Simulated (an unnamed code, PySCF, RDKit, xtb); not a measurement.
# Isomers of CH4ClNO2W, a sample narrowed down, part 2 of 2

A sample of isomers of CH4ClNO2W is drawn. Aim: find which of them has the lowest free energy at 298.15 K, then its properties. The sample is small against all isomers, and the most stable one of this formula need not be in it. One structure proposed beforehand is put among the starts (marked given), to see whether the search confirms or beats it.

xtb, the unnamed code and PySCF; isolated molecules. The steps go on from the part before.

## 11. c009 at CCSD(T)/def2-SVP

input.yaml

```yaml
crystal:
  periodic: [false, false, false]
  atoms:
    - {symbol: C, position_ang: [-0.129941, -1.409562, 1.032789]}
    - {symbol: Cl, position_ang: [-0.985129, 2.861884, -1.619386]}
    - {symbol: N, position_ang: [0.088872, -0.103812, 0.497208]}
    - {symbol: O, position_ang: [0.461034, 0.107064, -2.344857]}
    - {symbol: O, position_ang: [-0.906627, 0.841721, 0.667044]}
    - {symbol: W, position_ang: [0.269811, 1.054665, -0.955982]}
    - {symbol: H, position_ang: [0.669441, -2.074600, 0.681967]}
    - {symbol: H, position_ang: [-1.114104, -1.788701, 0.710742]}
    - {symbol: H, position_ang: [-0.113655, -1.359844, 2.133274]}
    - {symbol: H, position_ang: [1.760299, 1.871185, -0.802798]}
basis:
  gaussian: {orbitals: def2-SVP}
correlation: {method: ccsd_t, frozen_orbitals: {W: 0, O: 1, C: 1, H: 0, "N": 1, Cl: 5}}
```

On the command line:

```bash
$ dft run input.yaml --threads 2 --pin off --max-ram 6090MiB --events-out events.jsonl --progress --plain --runs-dir runs
```

The program printed (excerpt; [...] marks lines left out):

```text
Warning: RAYON_NUM_THREADS=2 ignored (pool sized by the plan → 2); use --threads N
Functional definition: HF
  name "HF"
[...]
1228 factors; integrals over basis functions are off by at most 1.2e-3 eV
[...]
mean field -20949.87221168 eV, -769.8936034458 hartree, gradient 4.7e-6 eV, S^2 0.000000; 0 other end points of the search recorded, 0 dependent functions left out; unrestricted orbitals would lower it
9 core orbitals not correlated: weight in the atoms' cores, before any rotation towards them, 1.000 or more for the frozen orbitals, at most 0.000 for the correlated occupied ones
reference -20949.87221168 eV, -769.8936034458 hartree; 23, 23 occupied and 94, 94 virtual orbitals, 1228 factors
second order -33.45830403 eV of doubles, -0.00000000 eV of singles
cycle   1  -30.55866268 eV  change     2.9e0 eV  update   3.1e-1
[...]
cycle  16  -32.70276077 eV  change   -3.1e-5 eV  update   7.5e-6
perturbative correction -1.58588414 eV, -0.0582801671 hartree
Total energy: -20984.16085659 eV, -771.1536879046 hartree
```

Run time: 53 s. Hardware: 2 threads of Arm Neoverse V2, shared host; peak memory 0.93 GiB.

For c009 the log finds that unrestricted Hartree-Fock orbitals lie lower, a sign to watch the closed-shell reference there.

## 12. Putting it together

Energies in kcal/mol from c296b; G adds the thermal terms to the CCSD(T)/def2-SVP + MP2/def2-TZVPP - MP2/def2-SVP energy. The columns left of the relaxed level are at the tight-binding geometries.

```csv
label,SMILES,spin,GFN2-xTB,r2SCAN-D4/def2-SVP,PBE0-D4/def2-SVP,HF/def2-SVP,MP2/def2-SVP,CCSD(T)/def2-SVP + MP2/def2-TZVPP - MP2/def2-SVP,G,share at equilibrium,T1
c296b,C[N]=[W](=[O])([OH])[Cl],singlet,0.0,0.0,0.0,0.0,0.0,0.0,0.0,100.0 %,0.020
c009,[CH3][N]1[O][WH]1([O])[Cl] ‡,singlet,-28.6,78.6,73.7,88.1,81.2,74.9,75.2,< 0.1 %,0.029
```

‡ marks the bonded skeleton alone, with all bonds drawn single: no Lewis structure was assigned that passes a check against the bond lengths.

Lowest found: c296b, `C[N]=[W](=[O])([OH])[Cl]`, a singlet. Bond lengths: C1–N3 1.418 Å, Cl2–W6 2.302 Å, N3–W6 1.740 Å, O4–W6 1.704 Å, O5–W6 1.887 Å, C1–H7 1.103 Å, C1–H8 1.105 Å, C1–H9 1.103 Å, O5–H10 0.962 Å. Some angles: C1–N3–W6 154.6°, Cl2–W6–N3 107.0°, Cl2–W6–O4 110.1°, Cl2–W6–O5 114.9°, N3–W6–O4 106.8°, N3–W6–O5 108.0°, O4–W6–O5 109.6°, N3–C1–H7 110.4°, N3–C1–H8 111.9°, N3–C1–H9 110.0°.

```xyz
10

C    -1.6216    1.3860    1.4681
Cl   -2.6438    0.0418   -2.6646
N    -1.6094    0.4455    0.4075
O    -3.7526   -1.2827    0.1494
O    -1.0765   -2.2909   -0.5144
W    -2.2735   -0.8337   -0.5679
H    -0.7183    1.2754    2.0915
H    -2.5102    1.2669    2.1130
H    -1.6201    2.4122    1.0632
H    -0.2173   -2.3385   -0.0832
```

## 13. Density, orbitals and dipole (PBE0/def2-SVPD)

input.yaml

```yaml
crystal:
  periodic: [false, false, false]
  atoms:
    - {symbol: C, position_ang: [-1.621558, 1.386041, 1.468054]}
    - {symbol: Cl, position_ang: [-2.643777, 0.041775, -2.664593]}
    - {symbol: N, position_ang: [-1.609353, 0.445492, 0.407501]}
    - {symbol: O, position_ang: [-3.752608, -1.282708, 0.149408]}
    - {symbol: O, position_ang: [-1.076519, -2.290907, -0.514418]}
    - {symbol: W, position_ang: [-2.273527, -0.833657, -0.567861]}
    - {symbol: H, position_ang: [-0.718329, 1.275384, 2.091479]}
    - {symbol: H, position_ang: [-2.510244, 1.266864, 2.113024]}
    - {symbol: H, position_ang: [-1.620138, 2.412240, 1.063208]}
    - {symbol: H, position_ang: [-0.217347, -2.338508, -0.083238]}
basis:
  gaussian: {orbitals: def2-SVPD}
hamiltonian: {xc: {name: PBE0}}
output: {forces: true, orbitals: {seedname: orbitals}}
```

On the command line:

```bash
$ dft run input.yaml --threads 2 --pin off --max-ram 6090MiB --events-out events.jsonl --progress --plain --runs-dir runs
```

The program printed (excerpt; [...] marks lines left out):

```text
Warning: RAYON_NUM_THREADS=2 ignored (pool sized by the plan → 2); use --threads N
Functional definition: PBE0
  name "PBE0"
[...]
1612 factors; their error is unknown
[...]
mean field -21019.23245361 eV, -772.4425453225 hartree, gradient 4.1e-5 eV, S^2 0.000000; 0 other end points of the search recorded, 0 dependent functions left out
[...]
reference -21019.23249524 eV, -772.4425468525 hartree; 32, 32 occupied and 148, 148 virtual orbitals, 1612 factors
Total energy: -21019.23249524 eV, -772.4425468525 hartree
Atom 0 at    -1.621558     1.386041     1.468054 Å, force    -0.015298     0.062597     0.083429 eV/Å
Atom 1 at    -2.643777     0.041775    -2.664593 Å, force    -0.016243     0.023585    -0.095824 eV/Å
Atom 2 at    -1.609353     0.445492     0.407501 Å, force     0.044131     0.094149     0.050669 eV/Å
Atom 3 at    -3.752608    -1.282708     0.149408 Å, force    -0.175174    -0.073198     0.076472 eV/Å
Atom 4 at    -1.076519    -2.290907    -0.514418 Å, force     0.188700    -0.198453     0.028373 eV/Å
Atom 5 at    -2.273527    -0.833657    -0.567861 Å, force     0.062448     0.138729    -0.011321 eV/Å
Atom 6 at    -0.718329     1.275384     2.091479 Å, force    -0.031262    -0.010011    -0.040125 eV/Å
Atom 7 at    -2.510244     1.266864     2.113024 Å, force     0.036924    -0.014524    -0.048232 eV/Å
Atom 8 at    -1.620138     2.412240     1.063208 Å, force     0.002991    -0.052341     0.000041 eV/Å
Atom 9 at    -0.217347    -2.338508    -0.083238 Å, force    -0.097217     0.029467    -0.043483 eV/Å
Dipole moment:     0.665610     0.215253     0.413724 e Å
```

It took 8.4 s on 2 threads of Arm Neoverse V2, shared host; peak memory 0.54 GiB.

## 14. Electronic excitations (TD-PBE0/def2-SVPD)

An in-house driver calls PySCF's response routines at TD-PBE0/def2-SVPD; it has no typed input.

The program printed:

```text
coarse grid: 45800 points
cycle   1  E = -772.0991590003  dE = -1.214e+01  |g| = 1.301e+00  |ddm| = 8.051e+00
cycle   2  E = -769.1819810253  dE =  2.917e+00  |g| = 3.875e+00  |ddm| = 3.943e+00
cycle   3  E = -772.3240303846  dE = -3.142e+00  |g| = 7.322e-01  |ddm| = 3.215e+00
cycle   4  E = -772.4243000245  dE = -1.003e-01  |g| = 3.060e-01  |ddm| = 7.898e-01
cycle   5  E = -772.4388296661  dE = -1.453e-02  |g| = 1.254e-01  |ddm| = 2.928e-01
cycle   6  E = -772.4416534780  dE = -2.824e-03  |g| = 6.216e-02  |ddm| = 1.500e-01
cycle   7  E = -772.4425072928  dE = -8.538e-04  |g| = 1.548e-02  |ddm| = 5.220e-02
cycle   8  E = -772.4425496817  dE = -4.239e-05  |g| = 7.005e-03  |ddm| = 1.622e-02
cycle   9  E = -772.4425609270  dE = -1.125e-05  |g| = 1.080e-03  |ddm| = 7.192e-03
cycle  10  E = -772.4425611381  dE = -2.111e-07  |g| = 4.938e-04  |ddm| = 1.584e-03
final grid: 93440 points
cycle  11  E = -772.4425373061  dE =  1.471e-07  |g| = 1.207e-03  |ddm| = 4.980e-03
cycle  12  E = -772.4425350912  dE =  2.215e-06  |g| = 3.565e-03  |ddm| = 3.337e-03
cycle  13  E = -772.4425375830  dE = -2.492e-06  |g| = 2.831e-04  |ddm| = 2.532e-03
cycle  14  E = -772.4425376021  dE = -1.903e-08  |g| = 5.717e-05  |ddm| = 3.444e-04
cycle  15  E = -772.4425376027  dE = -6.303e-10  |g| = 2.529e-05  |ddm| = 6.595e-05
converged SCF energy = -772.4425376027

Static polarisability (au): isotropic 83.179, principal 70.995 77.913 100.629

Singlet excitations
state   eV       nm        f      main configurations
  1   4.5643    271.6   0.00349   H->L 0.57, H->L+1 0.36
  2   4.7300    262.1   0.00864   H->L+1 0.53, H->L 0.33, H-1->L+1 0.11
  3   5.0378    246.1   0.00522   H-1->L 0.91
  4   5.3629    231.2   0.00144   H->L+2 0.87
  5   5.7512    215.6   0.02058   H-1->L+1 0.48, H-1->L+2 0.30, H->L+3 0.09
  6   5.9043    210.0   0.00673   H-2->L 0.75, H-3->L 0.18
  7   5.9816    207.3   0.00211   H->L+3 0.55, H-1->L+2 0.27
  8   6.1641    201.1   0.01134   H-3->L 0.42, H-2->L+1 0.14, H->L+3 0.10

Triplet excitations (Tamm-Dancoff, eV): 3.9988 4.2198 4.4157
```

The roots found:

```
excited state  energy (eV)  strength
            1        4.564    0.0035
            2        4.730    0.0086
            3        5.038    0.0052
            4        5.363    0.0014
            5        5.751    0.0206
            6        5.904    0.0067
            7        5.982    0.0021
            8        6.164    0.0113
```

## 15. The cation at the same geometry (PBE0/def2-SVPD)

input.yaml

```yaml
crystal:
  periodic: [false, false, false]
  atoms:
    - symbol: C
      position_ang: [-1.621558, 1.386041, 1.468054]
    - symbol: Cl
      position_ang: [-2.643777, 0.041775, -2.664593]
    - symbol: N
      position_ang: [-1.609353, 0.445492, 0.407501]
    - symbol: O
      position_ang: [-3.752608, -1.282708, 0.149408]
    - symbol: O
      position_ang: [-1.076519, -2.290907, -0.514418]
    - symbol: W
      position_ang: [-2.273527, -0.833657, -0.567861]
    - symbol: H
      position_ang: [-0.718329, 1.275384, 2.091479]
    - symbol: H
      position_ang: [-2.510244, 1.266864, 2.113024]
    - symbol: H
      position_ang: [-1.620138, 2.412240, 1.063208]
    - symbol: H
      position_ang: [-0.217347, -2.338508, -0.083238]
basis:
  gaussian: {orbitals: def2-SVPD}
total_charge: 1
magnetization: {spin_polarized: true, initial_magnetization: 1}
hamiltonian: {xc: pbe0}
```

On the command line:

```bash
$ dft run input.yaml --threads 2 --pin off --max-ram 6090MiB --events-out events.jsonl --progress --plain --runs-dir runs
```

The program printed:

```text
Warning: RAYON_NUM_THREADS=2 ignored (pool sized by the plan → 2); use --threads N
Functional definition: PBE0
  name "PBE0"
  parameter a = 0.25
  parameter kappa = 0.804
  parameter beta = 0.06672455060314922
  exchange = (1 - a)*pbe_x(kappa = kappa, mu = beta*pi^2/3) + a*exact_x
  correlation = pbe_c(beta = beta)
1612 factors; their error is unknown
mean field evaluation 1: about -20978.8713 eV, gradient 8.6e1 eV
mean field evaluation 2: about -20719.7470 eV, gradient 2.3e2 eV
mean field evaluation 4: about -20999.1608 eV, gradient 5.0e1 eV
mean field evaluation 8: about -21009.3472 eV, gradient 1.2e0 eV
mean field evaluation 16: about -21009.5230 eV, gradient 5.7e-2 eV
mean field evaluation 32: about -21009.5231 eV, gradient 2.5e-5 eV
mean field -21009.52306562 eV, -772.0857318954 hartree, gradient 2.5e-5 eV, S^2 0.770643; 2 other end points of the search recorded, 0 dependent functions left out
reference -21009.52311088 eV, -772.0857335586 hartree; 32, 31 occupied and 148, 149 virtual orbitals, 1612 factors
Total energy: -21009.52311088 eV, -772.0857335586 hartree
```

Run time: 18 s. Hardware: 2 threads of Arm Neoverse V2, shared host; peak memory 0.71 GiB.

Difference from the parent: 9.71 eV.

## 16. The anion at the same geometry (PBE0/def2-SVPD)

input.yaml

```yaml
crystal:
  periodic: [false, false, false]
  atoms:
    - {symbol: C, position_ang: [-1.621558, 1.386041, 1.468054]}
    - {symbol: Cl, position_ang: [-2.643777, 0.041775, -2.664593]}
    - {symbol: N, position_ang: [-1.609353, 0.445492, 0.407501]}
    - {symbol: O, position_ang: [-3.752608, -1.282708, 0.149408]}
    - {symbol: O, position_ang: [-1.076519, -2.290907, -0.514418]}
    - {symbol: W, position_ang: [-2.273527, -0.833657, -0.567861]}
    - {symbol: H, position_ang: [-0.718329, 1.275384, 2.091479]}
    - {symbol: H, position_ang: [-2.510244, 1.266864, 2.113024]}
    - {symbol: H, position_ang: [-1.620138, 2.412240, 1.063208]}
    - {symbol: H, position_ang: [-0.217347, -2.338508, -0.083238]}
basis:
  gaussian:
    orbitals: def2-SVPD
total_charge: -1
magnetization:
  spin_polarized: true
  initial_magnetization: 1
scf:
  lower_state_search: "off"
hamiltonian:
  xc: {name: PBE0}
```

On the command line:

```bash
$ dft run input.yaml --threads 2 --pin off --max-ram 6090MiB --events-out events.jsonl --progress --plain --runs-dir runs
```

The program printed (excerpt; [...] marks lines left out):

```text
Warning: RAYON_NUM_THREADS=2 ignored (pool sized by the plan → 2); use --threads N
Functional definition: PBE0
  name "PBE0"
[...]
1612 factors; their error is unknown
[...]
mean field -21019.28200416 eV, -772.4443662717 hartree, gradient 8.2e-6 eV, S^2 0.753772; 0 other end points of the search recorded, 0 dependent functions left out
reference -21019.28204673 eV, -772.4443678363 hartree; 33, 32 occupied and 147, 148 virtual orbitals, 1612 factors
Total energy: -21019.28204673 eV, -772.4443678363 hartree
Checks for a lower state left out: stability, starts, cluster_reference, orbital_swaps, neighbouring_geometries, increment
```

It took 11 s on 2 threads of Arm Neoverse V2, shared host; peak memory 0.61 GiB.

Parent less the species with the added electron: 0.05 eV.

## 17. The triplet at the same geometry (PBE0/def2-SVPD)

input.yaml

```yaml
basis:
  gaussian: {orbitals: def2-SVPD}
crystal:
  periodic: [false, false, false]
  atoms:
    - {symbol: C, position_ang: [-1.621558, 1.386041, 1.468054]}
    - {symbol: Cl, position_ang: [-2.643777, 0.041775, -2.664593]}
    - {symbol: "N", position_ang: [-1.609353, 0.445492, 0.407501]}
    - {symbol: O, position_ang: [-3.752608, -1.282708, 0.149408]}
    - {symbol: O, position_ang: [-1.076519, -2.290907, -0.514418]}
    - {symbol: W, position_ang: [-2.273527, -0.833657, -0.567861]}
    - {symbol: H, position_ang: [-0.718329, 1.275384, 2.091479]}
    - {symbol: H, position_ang: [-2.510244, 1.266864, 2.113024]}
    - {symbol: H, position_ang: [-1.620138, 2.412240, 1.063208]}
    - {symbol: H, position_ang: [-0.217347, -2.338508, -0.083238]}
magnetization: {spin_polarized: true, initial_magnetization: 2}
hamiltonian: {xc: {name: PBE0}}
```

On the command line:

```bash
$ dft run input.yaml --threads 2 --pin off --max-ram 6090MiB --events-out events.jsonl --progress --plain --runs-dir runs
```

The program printed:

```text
Warning: RAYON_NUM_THREADS=2 ignored (pool sized by the plan → 2); use --threads N
Functional definition: PBE0
  name "PBE0"
  parameter a = 0.25
  parameter kappa = 0.804
  parameter beta = 0.06672455060314922
  exchange = (1 - a)*pbe_x(kappa = kappa, mu = beta*pi^2/3) + a*exact_x
  correlation = pbe_c(beta = beta)
1612 factors; their error is unknown
mean field evaluation 1: about -20995.8585 eV, gradient 6.8e1 eV
mean field evaluation 2: about -20834.8306 eV, gradient 1.9e2 eV
mean field evaluation 4: about -21009.6276 eV, gradient 3.8e1 eV
mean field evaluation 8: about -21015.1798 eV, gradient 8.7e-1 eV
mean field evaluation 16: about -21015.3573 eV, gradient 4.5e-2 eV
mean field evaluation 32: about -21015.3573 eV, gradient 2.6e-4 eV
mean field evaluation 64: about -21014.8337 eV, gradient 4.0e0 eV
mean field -21015.35732413 eV, -772.3001369411 hartree, gradient 9.1e-6 eV, S^2 2.010795; 6 other end points of the search recorded, 0 dependent functions left out
reference -21015.35736571 eV, -772.3001384690 hartree; 33, 31 occupied and 147, 149 virtual orbitals, 1612 factors
Total energy: -21015.35736571 eV, -772.3001384690 hartree
```

It took 42 s on 2 threads of Arm Neoverse V2, shared host; peak memory 1 GiB.

It lies 3.88 eV above the singlet.

## 18. Results

The summary covers parts 1 to 2.

| quantity | value |
| --- | --- |
| lowest structure found | C[N]=[W](=[O])([OH])[Cl], singlet |
| next finalist | [CH3][N]1[O][WH]1([O])[Cl] ‡, singlet, 75.2 kcal/mol higher in G |
| share at equilibrium, among the finalists | 100.0 % |
| funnel | 10 starts, 6 minima at GFN2-xTB, 6 screening runs, 3 relaxed, 2 ranked |
| dipole moment (PBE0/def2-SVPD) | 3.90 D |
| HOMO energy (PBE0/def2-SVPD) | -7.94 eV |
| LUMO energy (PBE0/def2-SVPD) | -1.80 eV |
| HOMO–LUMO gap (PBE0/def2-SVPD) | 6.14 eV |
| lowest excitation (TD-PBE0/def2-SVPD) | 4.56 eV (f = 0.003) |
| strongest of the states computed, same level | 5.75 eV (f = 0.021) |
| lowest triplet excitation, same level, Tamm-Dancoff | 4.00 eV |
| vertical ionisation energy | 9.71 eV |
| vertical electron affinity | 0.05 eV |
| vertical triplet less singlet | +3.88 eV |

**Reading.** `C[N]=[W](=[O])([OH])[Cl]` comes out lowest. Among the finalists first place is clear (75.2 kcal/mol); structures outside the list aren't covered. r2SCAN-D4/def2-SVP, PBE0-D4/def2-SVP, HF/def2-SVP and MP2/def2-SVP already put its bonding pattern lowest among the structures in one piece; GFN2-xTB favours the singlet [CH3][N]1[O][WH]1([O])[Cl] ‡. A large T1 diagnostic among the finalists warns that one reference determinant may not suffice. It concerns: the finalist [CH3][N]1[O][WH]1([O])[Cl] ‡ (singlet). Spin-orbit coupling, which matters for elements this heavy, is left out. The structure proposed beforehand is the winner. Lowest found is not proven lowest: the search is finite, and each finalist counts with one conformer. Only 1 drawn pattern was tried, so whole families of isomers are missing, and the result ranks this sample alone.

‡ marks the bonded skeleton alone, with all bonds drawn single: no Lewis structure was assigned that passes a check against the bond lengths.
